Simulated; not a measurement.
Run this with the DFT code, driven from Python and show what comes out.

`scan.py`
```python
"""Stretching a bond of CH6FNSn, the rest held rigid."""

import dft as az
from ase import Atoms
import matplotlib.pyplot as plt
import numpy as np

atoms = Atoms(["N", "C", "F", "Sn", "H", "H", "H", "H", "H", "H"], positions=[
    (0.1107, 1.4377, -0.5809),
    (-0.0602, 0.0435, -0.8052),
    (0.9028, -0.3772, -1.6825),
    (0.2381, -0.9705, 1.0638),
    (-0.0583, 1.9453, -1.5365),
    (-0.7418, 1.8013, 0.0022),
    (-1.0235, -0.1956, -1.2352),
    (0.0624, -2.6889, 0.7965),
    (-1.0847, -0.4328, 2.2107),
    (1.7376, -0.614, 1.7701),
])
geometry = az.Crystal.molecule_from_ase(atoms)

symbols = [site.symbol for site in geometry.cartesian_sites]
start = np.array([site.position_ang for site in geometry.cartesian_sites])
axis = (start[8] - start[3]) / np.linalg.norm(start[8] - start[3])
moving = [8]
lengths, energies = [1.612, 1.685, 1.758, 1.831, 1.905, 1.978, 2.051, 2.161], []
for length in lengths:
    xyz = start.copy()
    xyz[moving] += (length - np.linalg.norm(start[8] - start[3])) * axis
    point = az.Crystal.molecule()
    for symbol, place in zip(symbols, xyz):
        point = point.atom(symbol, place.tolist())
    calc = point.calculation()
    calc = calc.basis(gaussian="def2-SVP")
    calc = calc.functional("R2SCAN0")
    summary = calc.run(threads=1).report
    energies.append(summary["free_energy_ev"])
    print(f"r = {length:6.3f} A  E = {energies[-1]:.5f} eV  <S^2> = {abs(summary['mean_field']['state']['spin_squared']):.3f}")

# quartic fit about the minimum
fit = np.polynomial.Polynomial.fit(lengths, np.array(energies) - min(energies), 4).convert()
roots = [r.real for r in fit.deriv().roots() if abs(r.imag) < 1e-9 and fit.deriv(2)(r.real) > 0]
r_e = min(roots, key=lambda r: abs(r - lengths[int(np.argmin(energies))]))
print(f"minimum of the fit at {r_e:.4f} A, force constant {fit.deriv(2)(r_e):.2f} eV/A^2")
plt.figure(figsize=(4.5, 3))
plt.plot(lengths, np.array(energies) - min(energies), "o-")
plt.xlabel("bond length (A)")
plt.ylabel("E - E(min) (eV)")
plt.tight_layout()
plt.savefig("scan.png", dpi=100)
```

```console
$ python scan.py
r =  1.612 A  E = -11165.19669 eV  <S^2> = 0.000
r =  1.685 A  E = -11165.27215 eV  <S^2> = 0.000
r =  1.758 A  E = -11165.26456 eV  <S^2> = 0.000
r =  1.831 A  E = -11165.19487 eV  <S^2> = 0.000
r =  1.905 A  E = -11165.07754 eV  <S^2> = 0.000
r =  1.978 A  E = -11164.92852 eV  <S^2> = 0.000
r =  2.051 A  E = -11164.75631 eV  <S^2> = 0.000
r =  2.161 A  E = -11164.46923 eV  <S^2> = 0.000
minimum of the fit at 1.7135 A, force constant 13.86 eV/A^2
```

Total energies depend on the basis set; only differences at equal settings carry meaning. The rest of the molecule is held rigid at a force-field or estimated start geometry, and the basis set is modest; single-reference methods fail as a bond breaks. def2 sets replace the cores of elements past krypton by effective core potentials. The orbitals are restricted, so S² is zero by construction. The whole script took 44 s on 1 thread of Arm Neoverse V1 (shared host), peak memory 0.31 GiB.
